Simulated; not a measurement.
# CH3FOSSi: comparison of dispersion corrections

A script is to give a comparison of dispersion corrections; the system is CH3FOSSi.

Computed with an electronic-structure code, driven from Python. The levels of theory stand in the script.

### 1 The structure

Bond lengths: O1–Si2 1.601 Å, Si2–F3 1.562 Å, Si2–C4 1.740 Å, Si2–S5 2.234 Å, C4–S5 1.672 Å, O1–H6 1.034 Å, C4–H7 1.134 Å, C4–H8 1.066 Å. Angles: O1–Si2–F3 111.0°, O1–Si2–C4 128.2°, O1–Si2–S5 102.6°, F3–Si2–C4 116.3°, F3–Si2–S5 102.9°, C4–Si2–S5 47.8°, Si2–O1–H6 114.0°, Si2–C4–S5 81.8°, Si2–C4–H7 114.6°, Si2–C4–H8 119.7°, S5–C4–H7 113.3°, S5–C4–H8 117.0°, H7–C4–H8 108.6°, Si2–S5–C4 50.4°.

The script holds or builds the structure itself.

### 2 The script

Contents of run_disp.py:

```python
"""Dispersion corrections for CH3FOSSi."""

import dft as az

geometry_ang = [
    ("O", (-0.1193, 1.0981, 1.5505)),
    ("Si", (0.441, -0.0559, 0.5933)),
    ("F", (1.9977, 0.0156, 0.4799)),
    ("C", (-0.3878, -0.8806, -0.6958)),
    ("S", (-0.2366, 0.6156, -1.4271)),
    ("H", (-0.2219, 2.0166, 1.0872)),
    ("H", (-1.4614, -1.1605, -0.4632)),
    ("H", (0.0805, -1.7061, -1.1806)),
]
molecule = az.Crystal.molecule()
for symbol, xyz in geometry_ang:
    molecule = molecule.atom(symbol, xyz)

model = molecule.calculation().basis(gaussian="def2-SVP")
for name in ["revpbe", "b3lyp"]:
    for correction in ("d3bj", "d4"):
        report = model.functional(name, dispersion=correction).run(threads=1).report
        print(f"{name:8s} {correction:5s} total {report['free_energy_ev']:.5f} eV, of which dispersion {1000 * report['dispersion']['energy']['ev']:.2f} meV")
```

### 3 The input behind the calls

The engine receives this input (first run):

```yaml
crystal:
  periodic: [false, false, false]
  atoms:
    - { symbol: O, position_ang: [-0.1193, 1.0981, 1.5505] }
    - { symbol: Si, position_ang: [0.441, -0.0559, 0.5933] }
    - { symbol: F, position_ang: [1.9977, 0.0156, 0.4799] }
    - { symbol: C, position_ang: [-0.3878, -0.8806, -0.6958] }
    - { symbol: S, position_ang: [-0.2366, 0.6156, -1.4271] }
    - { symbol: H, position_ang: [-0.2219, 2.0166, 1.0872] }
    - { symbol: H, position_ang: [-1.4614, -1.1605, -0.4632] }
    - { symbol: H, position_ang: [0.0805, -1.7061, -1.1806] }
basis:
  gaussian:
    orbitals: def2-SVP
hamiltonian:
  xc: revpbe
  dispersion: d3bj
```

### 4 Running it

The run is started by

```
$ python run_disp.py
```

The program printed:

```text
revpbe   d3bj  total -24548.04319 eV, of which dispersion -481.41 meV
revpbe   d4    total -24548.18912 eV, of which dispersion -627.34 meV
b3lyp    d3bj  total -24554.35903 eV, of which dispersion -359.01 meV
b3lyp    d4    total -24554.34280 eV, of which dispersion -342.78 meV
```

Run time: 20 s. Hardware: 1 thread of Arm Neoverse N1, shared host; peak memory 0.24 GiB.

### 5 What changed from run to run

The engine's inputs for the other runs:

Run 2, against run 1:

```diff
@@ -17 +17 @@
-  dispersion: d3bj
+  dispersion: d4
```

Run 3, against run 1:

```diff
@@ -16 +16 @@
-  xc: revpbe
+  xc: b3lyp
```

Run 4, against run 1:

```diff
@@ -16,2 +16,2 @@
-  xc: revpbe
-  dispersion: d3bj
+  xc: b3lyp
+  dispersion: d4
```

### 6 Run by run

One row for each of the 4 runs:

| run | functional | dispersion | energy (eV) | SCF cycles | CPU time (s) |
| --- | --- | --- | --- | --- | --- |
| 1 | revpbe | d3bj | -24548.0432 | 17 | 3.9 |
| 2 | revpbe | d4 | -24548.1891 | 17 | 3.9 |
| 3 | b3lyp | d3bj | -24554.3590 | 19 | 5.5 |
| 4 | b3lyp | d4 | -24554.3428 | 19 | 5.5 |

Totals under unlike functionals or potentials can't be compared directly.

### 7 Outcome

```
         quantity                   value
dispersion energy  -627.34 to -342.78 meV
    runs compared                       4
```

**Reading.** The dispersion term depends on the functional it is damped for, so it isn't a property of the molecule alone. All 4 runs converged (17 to 19 cycles). Reading the output:
- The geometry is a force-field or estimated start, not a minimum of this method, and the basis set is short of its limit. D4 holds the three-body term, and d3bj doesn't.
- b3lyp holds the VWN-RPA fit, as in Gaussian; the form of ORCA and Turbomole is b3lyp5.
